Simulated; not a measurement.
# Ba3TeRu: a trial structure relaxed, part 3 of 4

Aim: relax Ba3TeRu from this start, cubic perovskite type (Pm-3m, No. 221), and see where it ends.

DFT PBE, scalar-relativistic, plane waves, PAW.

**6. Random kick, then relaxation**

Atoms are moved at random (σ = 0.05 Å a coordinate) and the cell is strained at random by about 1.5 %.

input.yaml reads:

```yaml
crystal:
  lattice:
    - [5.9218735341, -0.029101221, -0.0079814136]
    - [-0.029101221, 5.7218053333, -0.0673079212]
    - [-0.0079814136, -0.0673079212, 5.9261551804]
  atoms:
    - { symbol: Ba, position: [0.0003869263, 0.503629428, 0.4930778464] }
    - { symbol: Ba, position: [0.4989547737, -0.019002181, 0.4899589532] }
    - { symbol: Ba, position: [0.4997228186, 0.4976915194, 0.0034656027] }
    - { symbol: Te, position: [-0.0044676036, 0.0114978802, 0.0046405057] }
    - { symbol: Ru, position: [0.5054030849, 0.5061833535, 0.5088570919] }
basis:
  ecutwfc: 420
kpoints:
  mp_grid: { grid: [4, 4, 4] }
hamiltonian:
  xc: pbe
scf:
  occupations: { method: gaussian, width: 0.1 }
output:
  forces: true
  stress: true
  eigenvalues: true
relax:
  adjacent_minimum: "off"
  f_tol: 0.015
  max_steps: 120
  cell: { stress_tol: 0.15 }
```

Command:

```bash
$ dft run input.yaml --threads 1 --pin off --max-ram 2560MiB --backend cpu --events-out ev --progress --plain --runs-dir out
```

Log:

```text
Warning: RAYON_NUM_THREADS=1 ignored (pool sized by the plan → 1); use --threads N
Engine: dft, aarch64-unknown-linux-gnu
Pseudopotentials: kind: paw
Pseudopotential: Ba, paw, valence charge 10, recommended cutoff 420 eV (normal), Ba.paw
Pseudopotential: Te, paw, valence charge 16, recommended cutoff 420 eV (normal), Te.paw
Pseudopotential: Ru, paw, valence charge 16, recommended cutoff 420 eV (normal), Ru.paw
Functional definition: PBE
  parameter kappa = 0.804
  parameter beta = 0.06672455060314922
  exchange = pbe_x(kappa = kappa, mu = beta*pi^2/3)
  correlation = pbe_c(beta = beta)
Crystal: 5 atoms, lattice volume = 200.768 Å³
Basis set: ecut = 420 eV, 3905 PW (Γ), exchange–correlation on 80×80×80 points (8 copies of the dense FFT grid, shifted against one another)
Bands: 38, of which v1, the nominal top of the filled ones, is band 31 counted from 1 (30 counted from 0)
Symmetry: 1 space group operations
Space group: P1 (ITA 1), of the structure as read, at distance tolerance 5.9e-5 Å
k-points: 36 of 64 (time reversal used)
Non-local potential: Ba, projectors of the file, l = 0: 3, l = 1: 2, l = 2: 2, l = 3: 2
Non-local potential: Te, projectors of the file, l = 0: 2, l = 1: 2, l = 2: 2, l = 3: 2
Non-local potential: Ru, projectors of the file, l = 0: 3, l = 1: 2, l = 2: 2, l = 3: 1
PAW form: soft (Blöchl's): semilocal exchange-correlation on the pseudo side does not see the compensation charge
PAW one-centre angular grid: Ba, 194 points (default); XC on 64 Gauss nodes
PAW one-centre angular grid: Te, 590 points (default); XC on 64 Gauss nodes
PAW one-centre angular grid: Ru, 590 points (default); XC on 64 Gauss nodes
Initial density: superposition of atomic densities (neutral atoms: chi_scale 0, normalization atom), corrected by the library's trained network
Initial wavefunctions: pseudopotential atomic-orbital guess
Functional: x = pbe(κ = 0.804, μ = 0.2195149727645171), c = pbe(β = 0.06672455060314922)
SCF iter   1: F=—  HF=-30709.347090 eV  |F-HF|=—  |Δ(HF+E_count)|=         —  Δρ=7.63e-3  dr2=1.32e-1  ethr=1.77e-3  ⟨swp⟩=9.6  Hψ=6986  notcnv=0
preconditioner: auto → Kerker (q_TF=auto, 2.243 Å⁻¹)  [metal: Δε(μ)=0.026 eV  Ē_g=9.372 eV  σ=0.100 eV  W_gap=0.14  n_scr=32 (ndim 8)  ℏωp=16.2 eV  f_vac=0.000  D(μ)=3.41/eV (n_scr^D=18)]
SCF iter   2: F=—  HF=-30709.330576 eV  |F-HF|=—  |Δ(HF+E_count)|=   1.65e-2  Δρ=3.94e-3  dr2=6.13e-2  ethr=2.12e-4  ⟨swp⟩=1.1  Hψ=1658  notcnv=0
SCF iter   3: F=—  HF=-30709.317113 eV  |F-HF|=—  |Δ(HF+E_count)|=   1.35e-2  Δρ=1.03e-3  dr2=7.61e-3  ethr=9.88e-5  ⟨swp⟩=2.1  Hψ=2358  notcnv=0
SCF iter   4: F=—  HF=-30709.315835 eV  |F-HF|=—  |Δ(HF+E_count)|=   1.28e-3  Δρ=4.41e-4  dr2=7.84e-4  ethr=1.23e-5  ⟨swp⟩=2.0  Hψ=1599  notcnv=0
SCF iter   5: F=—  HF=-30709.315810 eV  |F-HF|=—  |Δ(HF+E_count)|=   2.51e-5  Δρ=2.47e-4  dr2=2.17e-4  ethr=1.26e-6  ⟨swp⟩=2.1  Hψ=2458  notcnv=0
SCF iter   6: F=—  HF=-30709.315829 eV  |F-HF|=—  |Δ(HF+E_count)|=   1.92e-5  Δρ=7.08e-5  dr2=1.76e-5  ethr=3.50e-7  ⟨swp⟩=2.0  Hψ=1634  notcnv=0
SCF iter   7: F=—  HF=-30709.315827 eV  |F-HF|=—  |Δ(HF+E_count)|=   1.63e-6  Δρ=3.37e-5  dr2=3.07e-6  ethr=2.84e-8  ⟨swp⟩=2.0  Hψ=2448  notcnv=0  defer=41
SCF iter   8: F=—  HF=-30709.315828 eV  |F-HF|=—  |Δ(HF+E_count)|=   7.59e-7  Δρ=8.73e-6  dr2=3.22e-7  ethr=4.95e-9  ⟨swp⟩=2.0  Hψ=1690  notcnv=0  defer=41
SCF iter   9: F=-30709.315828 eV  HF=-30709.315828 eV  |F-HF|=5.95e-9  |Δ(HF+E_count)|=   2.77e-7  Δρ=2.80e-6  dr2=2.35e-8  ethr=1.61e-10  ⟨swp⟩=12.9  Hψ=7684  notcnv=0
SCF 1 converged in 9 iterations: F = -30709.315828 eV  dr2 = 2.35e-8
relax step   1: F+E_penalty+E_count = -30709.31582827 eV  Δ(F+E_penalty+E_count) = +0.000e0 eV  max|allowed force component| = 2.527e-1 eV/Å  Δτ_max = 0.0000 Å  P = -0.975 GPa  Ω = 200.768 Å³  (9 SCF iters, dr2 threshold 1.00e-7 eV, accepted)
Crystal: 5 atoms, lattice volume = 195.388 Å³
Basis set: ecut = 420 eV, 3807 PW (Γ), exchange–correlation on 80×80×80 points (8 copies of the dense FFT grid, shifted against one another)
Initial density: handed on by an earlier stage of this run
Initial wavefunctions: those handed on with the density
iter 1 solved again at ethr=1.75e-3 eV; its pass at ethr=3.10e-3 eV (dr2=1.09e0 eV) is discarded
SCF iter   1: F=—  HF=-30709.593188 eV  |F-HF|=—  |Δ(HF+E_count)|=         —  Δρ=1.55e-2  dr2=1.10e0  ethr=1.75e-3  ⟨swp⟩=1.0  Hψ=8726  notcnv=0
preconditioner: auto → Kerker (q_TF=auto, 2.253 Å⁻¹)  [metal: Δε(μ)=0.044 eV  Ē_g=9.356 eV  σ=0.100 eV  W_gap=0.24  n_scr=32 (ndim 8)  ℏωp=16.4 eV  f_vac=0.002  D(μ)=5.00/eV (n_scr^D=30)]
SCF iter   2: F=—  HF=-30709.402197 eV  |F-HF|=—  |Δ(HF+E_count)|=   1.91e-1  Δρ=7.00e-3  dr2=2.28e-1  ethr=1.75e-3  ⟨swp⟩=2.0  Hψ=1766  notcnv=0
SCF iter   3: F=—  HF=-30709.357239 eV  |F-HF|=—  |Δ(HF+E_count)|=   4.50e-2  Δρ=1.43e-3  dr2=6.23e-3  ethr=3.67e-4  ⟨swp⟩=2.2  Hψ=2741  notcnv=0
SCF iter   4: F=—  HF=-30709.356463 eV  |F-HF|=—  |Δ(HF+E_count)|=   7.76e-4  Δρ=5.68e-4  dr2=1.90e-3  ethr=1.00e-5  ⟨swp⟩=2.0  Hψ=2460  notcnv=0
SCF iter   5: F=—  HF=-30709.356260 eV  |F-HF|=—  |Δ(HF+E_count)|=   2.02e-4  Δρ=2.10e-4  dr2=2.72e-4  ethr=3.06e-6  ⟨swp⟩=2.0  Hψ=1940  notcnv=0
SCF iter   6: F=—  HF=-30709.356280 eV  |F-HF|=—  |Δ(HF+E_count)|=   1.99e-5  Δρ=8.61e-5  dr2=1.72e-5  ethr=4.39e-7  ⟨swp⟩=2.1  Hψ=2322  notcnv=0
SCF iter   7: F=—  HF=-30709.356286 eV  |F-HF|=—  |Δ(HF+E_count)|=   5.92e-6  Δρ=2.90e-5  dr2=2.57e-6  ethr=2.77e-8  ⟨swp⟩=2.0  Hψ=2491  notcnv=0
SCF iter   8: F=—  HF=-30709.356288 eV  |F-HF|=—  |Δ(HF+E_count)|=   1.68e-6  Δρ=1.07e-5  dr2=5.03e-7  ethr=8.06e-10  ⟨swp⟩=10.3  Hψ=7704  notcnv=0
SCF iter   9: F=-30709.356288 eV  HF=-30709.356288 eV  |F-HF|=1.60e-9  |Δ(HF+E_count)|=   5.11e-8  Δρ=3.69e-6  dr2=6.61e-8  ethr=8.06e-10  ⟨swp⟩=4.6  Hψ=5122  notcnv=0
SCF 2 converged in 9 iterations: F = -30709.356288 eV  dr2 = 6.61e-8
relax step   2: F+E_penalty+E_count = -30709.35628800 eV  Δ(F+E_penalty+E_count) = -4.046e-2 eV  max|allowed force component| = 5.573e-1 eV/Å  Δτ_max = 0.1844 Å  P = -0.405 GPa  Ω = 195.388 Å³  energy of the carried Pulay correction = +3.081e-4 eV  (9 SCF iters, dr2 threshold 5.00e-7 eV, accepted)
Crystal: 5 atoms, lattice volume = 194.510 Å³
Basis set: ecut = 420 eV, 3799 PW (Γ), exchange–correlation on 80×80×80 points (8 copies of the dense FFT grid, shifted against one another)
iter 1 solved again at ethr=2.96e-4 eV; its pass at ethr=3.10e-3 eV (dr2=1.83e-1 eV) is discarded
SCF iter   1: F=—  HF=-30709.441739 eV  |F-HF|=—  |Δ(HF+E_count)|=         —  Δρ=6.15e-3  dr2=1.89e-1  ethr=2.96e-4  ⟨swp⟩=1.0  Hψ=6837  notcnv=0
preconditioner: auto → Kerker (q_TF=auto, 2.255 Å⁻¹)  [metal: Δε(μ)=0.081 eV  Ē_g=9.416 eV  σ=0.100 eV  W_gap=0.43  n_scr=32 (ndim 8)  ℏωp=16.4 eV  f_vac=0.000  D(μ)=3.46/eV (n_scr^D=18)]
SCF iter   2: F=—  HF=-30709.406509 eV  |F-HF|=—  |Δ(HF+E_count)|=   3.52e-2  Δρ=2.98e-3  dr2=4.48e-2  ethr=2.96e-4  ⟨swp⟩=2.0  Hψ=1498  notcnv=0
SCF iter   3: F=—  HF=-30709.398035 eV  |F-HF|=—  |Δ(HF+E_count)|=   8.47e-3  Δρ=6.06e-4  dr2=1.02e-3  ethr=7.23e-5  ⟨swp⟩=2.0  Hψ=2463  notcnv=0
SCF iter   4: F=—  HF=-30709.397889 eV  |F-HF|=—  |Δ(HF+E_count)|=   1.46e-4  Δρ=2.66e-4  dr2=3.51e-4  ethr=1.65e-6  ⟨swp⟩=2.9  Hψ=2559  notcnv=0
SCF iter   5: F=—  HF=-30709.397826 eV  |F-HF|=—  |Δ(HF+E_count)|=   6.34e-5  Δρ=8.55e-5  dr2=5.00e-5  ethr=5.66e-7  ⟨swp⟩=2.0  Hψ=2149  notcnv=0
SCF iter   6: F=—  HF=-30709.397822 eV  |F-HF|=—  |Δ(HF+E_count)|=   3.77e-6  Δρ=4.11e-5  dr2=5.08e-6  ethr=8.07e-8  ⟨swp⟩=2.1  Hψ=2443  notcnv=0
SCF iter   7: F=-30709.397823 eV  HF=-30709.397823 eV  |F-HF|=7.06e-8  |Δ(HF+E_count)|=   4.70e-7  Δρ=1.24e-5  dr2=4.81e-7  ethr=8.06e-10  ⟨swp⟩=8.6  Hψ=8764  notcnv=0
SCF 3 converged in 7 iterations: F = -30709.397823 eV  dr2 = 4.81e-7
relax step   3: F+E_penalty+E_count = -30709.39782263 eV  Δ(F+E_penalty+E_count) = -4.153e-2 eV  max|allowed force component| = 3.146e-1 eV/Å  Δτ_max = 0.0715 Å  P = -0.266 GPa  Ω = 194.510 Å³  energy of the carried Pulay correction = +3.591e-4 eV  (7 SCF iters, dr2 threshold 5.00e-7 eV, accepted)
[... from here on, the SCF cycles and remarks between the steps are left out ...]
relax step   4: F+E_penalty+E_count = -30709.41314352 eV  Δ(F+E_penalty+E_count) = -1.532e-2 eV  max|allowed force component| = 3.117e-1 eV/Å  Δτ_max = 0.0264 Å  P = +0.033 GPa  Ω = 192.772 Å³  energy of the carried Pulay correction = +4.609e-4 eV  (7 SCF iters, dr2 threshold 5.00e-7 eV, accepted)
relax step   5: F+E_penalty+E_count = -30709.43764991 eV  Δ(F+E_penalty+E_count) = -2.451e-2 eV  max|allowed force component| = 2.015e-1 eV/Å  Δτ_max = 0.1136 Å  P = +0.856 GPa  Ω = 190.028 Å³  energy of the carried Pulay correction = +6.234e-4 eV  (8 SCF iters, dr2 threshold 5.00e-7 eV, accepted)
relax step   6: F+E_penalty+E_count = -30709.47869268 eV  Δ(F+E_penalty+E_count) = -4.104e-2 eV  max|allowed force component| = 1.878e-1 eV/Å  Δτ_max = 0.1295 Å  P = +0.176 GPa  Ω = 195.174 Å³  energy of the carried Pulay correction = +3.205e-4 eV  (8 SCF iters, dr2 threshold 5.00e-7 eV, accepted)
relax step   7: F+E_penalty+E_count = -30709.49019893 eV  Δ(F+E_penalty+E_count) = -1.151e-2 eV  max|allowed force component| = 6.651e-2 eV/Å  Δτ_max = 0.0524 Å  P = -0.089 GPa  Ω = 197.000 Å³  energy of the carried Pulay correction = +2.149e-4 eV  (7 SCF iters, dr2 threshold 5.00e-7 eV, accepted)
relax step   8: F+E_penalty+E_count = -30709.49818662 eV  Δ(F+E_penalty+E_count) = -7.988e-3 eV  max|allowed force component| = 5.242e-2 eV/Å  Δτ_max = 0.0693 Å  P = -0.119 GPa  Ω = 197.448 Å³  energy of the carried Pulay correction = +1.891e-4 eV  (7 SCF iters, dr2 threshold 3.59e-7 eV, accepted)
relax step   9: F+E_penalty+E_count = -30709.49173342 eV  Δ(F+E_penalty+E_count) = +6.453e-3 eV  max|allowed force component| = 2.100e-1 eV/Å  Δτ_max = 0.1960 Å  P = +0.292 GPa  Ω = 198.816 Å³  energy of the carried Pulay correction = +1.108e-4 eV  (8 SCF iters, dr2 threshold 3.57e-7 eV, rejected (line search))
relax step  10: F+E_penalty+E_count = -30709.50803608 eV  Δ(F+E_penalty+E_count) = -9.849e-3 eV  max|allowed force component| = 6.061e-2 eV/Å  Δτ_max = 0.0910 Å  P = -0.103 GPa  Ω = 197.698 Å³  energy of the carried Pulay correction = +1.748e-4 eV  (11 SCF iters, accepted)
relax step  11: F+E_penalty+E_count = -30709.51116364 eV  Δ(F+E_penalty+E_count) = -3.128e-3 eV  max|allowed force component| = 1.748e-2 eV/Å  Δτ_max = 0.0620 Å  P = -0.004 GPa  Ω = 197.920 Å³  energy of the carried Pulay correction = +1.620e-4 eV  (7 SCF iters, dr2 threshold 2.30e-7 eV, accepted)
relax step  12: F+E_penalty+E_count = -30709.51179438 eV  Δ(F+E_penalty+E_count) = -6.307e-4 eV  max|allowed force component| = 9.857e-3 eV/Å  Δτ_max = 0.0395 Å  P = +0.006 GPa  Ω = 198.120 Å³  energy of the carried Pulay correction = +1.506e-4 eV  (8 SCF iters, dr2 threshold 1.91e-8 eV, accepted)
Initial wavefunctions: pseudopotential atomic-orbital guess (no wavefunctions were taken with the density)
iter 1 solved again at ethr=3.24e-7 eV; its pass at ethr=3.10e-3 eV (dr2=2.01e-4 eV) is discarded
SCF iter   1: F=—  HF=-30709.510928 eV  |F-HF|=—  |Δ(HF+E_count)|=         —  Δρ=1.28e-4  dr2=1.67e-6  ethr=3.24e-7  ⟨swp⟩=3.4  Hψ=11163  notcnv=0
preconditioner: auto → LDOS  [metal: Δε(μ)=0.018 eV  Ē_g=9.501 eV  σ=0.100 eV  W_gap=0.10  n_scr=32 (ndim 8)  ℏωp=16.3 eV  f_vac=0.018  D(μ)=1.76/eV (n_scr^D=6)  β→1.0]
SCF iter   2: F=—  HF=-30709.511574 eV  |F-HF|=—  |Δ(HF+E_count)|=   6.46e-4  Δρ=2.40e-5  dr2=1.53e-6  ethr=2.70e-9  ⟨swp⟩=3.0  Hψ=2571  notcnv=0
SCF iter   3: F=—  HF=-30709.511573 eV  |F-HF|=—  |Δ(HF+E_count)|=   1.11e-6  Δρ=1.87e-5  dr2=1.13e-6  ethr=2.47e-9  ⟨swp⟩=2.8  Hψ=2482  notcnv=0
SCF iter   4: F=—  HF=-30709.511574 eV  |F-HF|=—  |Δ(HF+E_count)|=   8.75e-7  Δρ=6.10e-6  dr2=1.13e-7  ethr=1.82e-9  ⟨swp⟩=2.0  Hψ=1512  notcnv=0
SCF iter   5: F=—  HF=-30709.511574 eV  |F-HF|=—  |Δ(HF+E_count)|=   2.87e-8  Δρ=1.41e-6  dr2=5.71e-9  ethr=1.83e-10  ⟨swp⟩=2.0  Hψ=2322  notcnv=0
SCF iter   6: F=-30709.511574 eV  HF=-30709.511574 eV  |F-HF|=4.37e-11  |Δ(HF+E_count)|=   4.12e-9  Δρ=2.53e-7  dr2=2.40e-10  ethr=1.00e-12  ⟨swp⟩=7.0  Hψ=7460  notcnv=0
SCF 13 converged in 6 iterations: F = -30709.511574 eV  dr2 = 2.40e-10
relax step  13: F+E_penalty+E_count = -30709.51157375 eV  Δ(F+E_penalty+E_count) = +2.206e-4 eV  max|allowed force component| = 9.862e-3 eV/Å  Δτ_max = 0.0000 Å  P = +0.008 GPa  Ω = 198.120 Å³  stress off target by 3.62e-2 GPa  SCF on the basis re-selected at this cell (its energy is not comparable with the rows above)  (6 SCF iters)
basis re-selected at this cell: Δ(F+E_penalty+E_count) = +2.206e-4 eV, ΔP = +0.002 GPa vs the last step (what re-selecting the basis moved, of the pressure what is left beyond the Pulay correction that the steps carried, after the strain that the cell walked since its last selection, with what the two solves' SCF thresholds leave and, on support functions, any second-order correction that the steps lacked; it is no measure of the basis error at this ecutwfc). This SCF's stress stands 3.62e-2 GPa from its target on what of the cell is left free (relax.cell.stress_tol is 1.50e-1 GPa) and its largest allowed force component is 9.86e-3 eV/Å (relax.f_tol is 1.50e-2 eV/Å): within both
SCF converged after 6 iterations
Free energy (F): -30709.511574 eV
Harris-Foulkes:  -30709.511574 eV  (|F-HF|=4.37e-11)
Internal energy: -30709.502780 eV  (E = F + TS)
E sigma→0 (E₀):  -30709.507177 eV
Entropy (-TS):   -0.008794 eV (-1.759 meV/atom)
Fermi energy:    9.072958 eV
--- Per-component energies (eV) ---
  E_band       = -675.895892
  E_kinetic    = 1212.542852
  E_local      = -5280.760730  (includes V_loc(G=0)·N_el)
  E_nonlocal   = 210.911803
  E_hartree    = 2324.646058
  E_xc         = -820.718912
  E_vxc        = -752.852590  (∫ρ·V_xc dr)
  E_paw        = -23804.864353  (= ΣΔE_a)
  E_vpaw       = -715.028621  (= ΣTr[D̂ρ^β])
  E_aug_tail   = -0.000377  (compensation charges beyond the density's cutoff)
  E_ewald      = -4551.259121
  E_smearing   = -0.008794  (= −TS)
  E_closure    = -0.000000  (closes the sum)
  Σ components = -30709.511574   (vs F -30709.511574, Δ=0.00e0)
--- Forces (eV/Å), atoms counted from 1 ---
  atom   1  Ba    -0.00007223     0.00217816    -0.00593472
  atom   2  Ba    -0.00016829     0.00452447     0.00515487
  atom   3  Ba    -0.00092346     0.00137017     0.00116133
  atom   4  Te     0.00327766     0.00178466     0.00230717
  atom   5  Ru    -0.00211917    -0.00986327    -0.00269412
  max |Σ_I F_I| component: 5.81e-6 eV/Å
--- Stress (GPa, compression-positive) ---
        0.006197       0.012820      -0.004091
        0.012820       0.029483       0.009472
       -0.004091       0.009472      -0.010328
  P = ⅓ Tr σ = 0.0085 GPa (0.085 kbar)
--- Band table (eV; the first three rows and the last of 36) ---
  k-point 0: bands = ["-62.5340", "-32.7070", "-32.6784", "-32.5930", "-27.8517", "-27.8517", "-27.8485", "-27.8482", "-27.8468", "-19.3350", "-19.2227", "-19.2105", "-5.0414", "-4.8772", "-4.8701", "-4.5585", "-4.5416", "-4.4626", "-4.3329", "-4.2985", "-4.2966", "-1.9568", "6.4516", "6.4783", "6.4864", "6.4898", "6.6421", "6.6976", "6.9975", "7.2808", "7.2861", "8.9964", "9.0593", "9.1122", "10.6942", "10.8484", "10.8608", "11.8604"]
  k-point 1: bands = ["-62.5340", "-32.7071", "-32.6785", "-32.5931", "-27.8517", "-27.8517", "-27.8485", "-27.8482", "-27.8468", "-19.3187", "-19.2314", "-19.2131", "-4.9851", "-4.8508", "-4.8193", "-4.5695", "-4.5560", "-4.4987", "-4.4598", "-4.3544", "-4.3247", "-1.8972", "5.9401", "6.3878", "6.4032", "6.6626", "6.9224", "6.9495", "7.0320", "7.3004", "7.7563", "9.3539", "9.3927", "9.7741", "10.6764", "10.9544", "10.9907", "11.8785"]
  k-point 2: bands = ["-62.5340", "-32.7071", "-32.6786", "-32.5932", "-27.8517", "-27.8517", "-27.8485", "-27.8482", "-27.8468", "-19.2955", "-19.2487", "-19.2140", "-4.8918", "-4.7727", "-4.7269", "-4.6951", "-4.6044", "-4.5861", "-4.5459", "-4.3847", "-4.3448", "-1.8392", "5.6253", "6.3282", "6.3441", "6.7164", "6.9961", "7.1537", "7.2445", "7.3479", "8.6204", "9.6745", "9.9807", "10.3123", "10.7788", "10.8342", "11.0416", "11.4338"]
  k-point 35: bands = ["-62.5340", "-32.7075", "-32.6789", "-32.5935", "-27.8517", "-27.8517", "-27.8485", "-27.8482", "-27.8468", "-19.2665", "-19.2420", "-19.2271", "-5.2688", "-4.9334", "-4.9062", "-4.9031", "-4.4431", "-4.4363", "-4.3033", "-4.2965", "-4.2943", "-1.8992", "6.3370", "6.4089", "6.4328", "7.3531", "7.3793", "7.4173", "7.6600", "7.7441", "8.4709", "9.0774", "9.1896", "10.1385", "10.6858", "11.2065", "11.2710", "11.3062"]
--- Relaxed structure (12 steps of the walk, 11 accepted, 1 SCFs on fresh bases) ---
  F+E_penalty+E_count = -30709.51157375 eV   max|allowed force component| = 9.862e-3 eV/Å   (the final SCF, on the basis selected at the relaxed cell)
  cell:  # Å, volume = 198.1196 Å³
    - [5.824921490769563, 0.11587375890578243, 0.10153455382076865]
    - [0.11102801450183603, 5.835814550148714, 0.12577312680000913]
    - [0.10094627349391383, 0.1306129834756351, 5.8349156841618495]
  atoms:
    - { symbol: Ba, position: [-0.015456980068746736, 0.47352660504939115, 0.48002767904829047] }
    - { symbol: Ba, position: [0.4816526827663199, -0.018670942347824834, 0.47669445214894224] }
    - { symbol: Ba, position: [0.4804870109255579, 0.4754169603059121, -0.01696670156322192] }
    - { symbol: Te, position: [0.024489343355968793, 0.0356210042554864, 0.029146474374464278] }
    - { symbol: Ru, position: [0.5288279429209001, 0.534106372837035, 0.5310980958915247] }
```

Run time: 6.5 min. Hardware: 1 thread of Arm Neoverse V2, shared host; peak memory 0.54 GiB.

The steps of the relaxation:

| step | E - E(step 1) (eV/cell) | largest force component (eV/Å) | pressure (GPa) | volume (Å³) |
| --- | --- | --- | --- | --- |
| 1 | 0.0000 | 0.2527 | -0.97 | 200.77 |
| 2 | -0.0405 | 0.5573 | -0.41 | 195.39 |
| 3 | -0.0820 | 0.3146 | -0.27 | 194.51 |
| 4 | -0.0973 | 0.3117 | 0.03 | 192.77 |
| 5 | -0.1218 | 0.2015 | 0.86 | 190.03 |
| 6 | -0.1629 | 0.1878 | 0.18 | 195.17 |
| 7 | -0.1744 | 0.0665 | -0.09 | 197.00 |
| 8 | -0.1824 | 0.0524 | -0.12 | 197.45 |
| 9 | -0.1759 | 0.2100 | 0.29 | 198.82 |
| 10 | -0.1922 | 0.0606 | -0.10 | 197.70 |
| 11 | -0.1953 | 0.0175 | 0.00 | 197.92 |
| 12 | -0.1960 | 0.0099 | 0.01 | 198.12 |
| 13 | -0.1957 | 0.0099 | 0.01 | 198.12 |

Step 1 is the start. Step 13 repeats the geometry before it on a plane-wave basis chosen anew for that cell, so its energy need not be comparable with the rows above. Step 9 was tried and not accepted.

|  | before | after | change |
| --- | --- | --- | --- |
| a (Å) | 5.922 | 5.827 | -1.6 % |
| b (Å) | 5.722 | 5.838 | +2.0 % |
| c (Å) | 5.927 | 5.837 | -1.5 % |
| α (°) | 91.32 | 87.46 | -4.2 % |
| β (°) | 90.15 | 87.99 | -2.4 % |
| γ (°) | 90.57 | 87.75 | -3.1 % |
| volume (Å³/atom) | 40.15 | 39.62 | -1.3 % |
| shortest distance (Å) | 2.723 | 2.621 | -3.7 % |
| space group (0.01 Å) | P1 | P1 | same |

Against the unmoved cell on the same mesh the energy changed by -30.6 meV/atom and the volume by +3.6 %; the space group found is Cm at a tolerance of 0.1 Å. It fell into a lower structure: the start was a saddle or a shallow minimum. That structure is relaxed properly next.

**7. Quick check of gap, pressure and forces (the lower structure)**

input.yaml reads:

```yaml
crystal:
  lattice:
    - [5.8269585864, 0.0, 0.0]
    - [0.2051815331, 5.8336430711, 0.0]
    - [0.2292306586, 0.2503208867, 5.8283505662]
  atoms:
    - { symbol: Ba, position: [0.0154569801, 0.519972321, 0.526473395] }
    - { symbol: Ba, position: [0.5183473172, 0.5233055479, 0.0186709423] }
    - { symbol: Ba, position: [0.5195129891, 0.0169667016, 0.5245830397] }
    - { symbol: Te, position: [0.9755106566, 0.9708535256, 0.9643789957] }
    - { symbol: Ru, position: [0.4711720571, 0.4689019041, 0.4658936272] }
basis:
  ecutwfc: 420
kpoints:
  mp_grid: { grid: [4, 4, 4] }
hamiltonian:
  xc: pbe
scf:
  occupations: { method: gaussian, width: 0.1 }
  lower_state_search: "off"
output:
  forces: true
  stress: true
  eigenvalues: true
```

Command:

```bash
$ dft run input.yaml --threads 1 --pin off --max-ram 2560MiB --backend cpu --events-out ev --progress --plain --runs-dir out
```

Log (excerpt; [...] marks lines left out):

```text
Warning: RAYON_NUM_THREADS=1 ignored (pool sized by the plan → 1); use --threads N
[...]
[... 5 set-up lines as earlier in the session ...]
[...]
Crystal: 5 atoms, lattice volume = 198.120 Å³
[...]
  atom   2  Ba     0.00000871    -0.00522647    -0.00444721
  atom   3  Ba     0.00089732    -0.00123543    -0.00131346
  atom   4  Te    -0.00338917    -0.00233186    -0.00172184
  atom   5  Ru     0.00241869     0.00292266     0.00979443
[...]
--- Stress (GPa, compression-positive) ---
        0.006698      -0.003873       0.013555
       -0.003873      -0.009657       0.010206
        0.013555       0.010206       0.028587
  P = ⅓ Tr σ = 0.0085 GPa (0.085 kbar)
--- Band table (eV; the first three rows and the last of 36) ---
[...]
```

It took 26 s on 1 thread of Arm Neoverse V2, shared host; peak memory 0.5 GiB.

Read-out: pressure 0.0 GPa, largest force 0.01 eV/Å, gap on this mesh none (metal). By this gap the next run takes a mesh of 6×6×6.

(Part 3 of 4 ends here.)
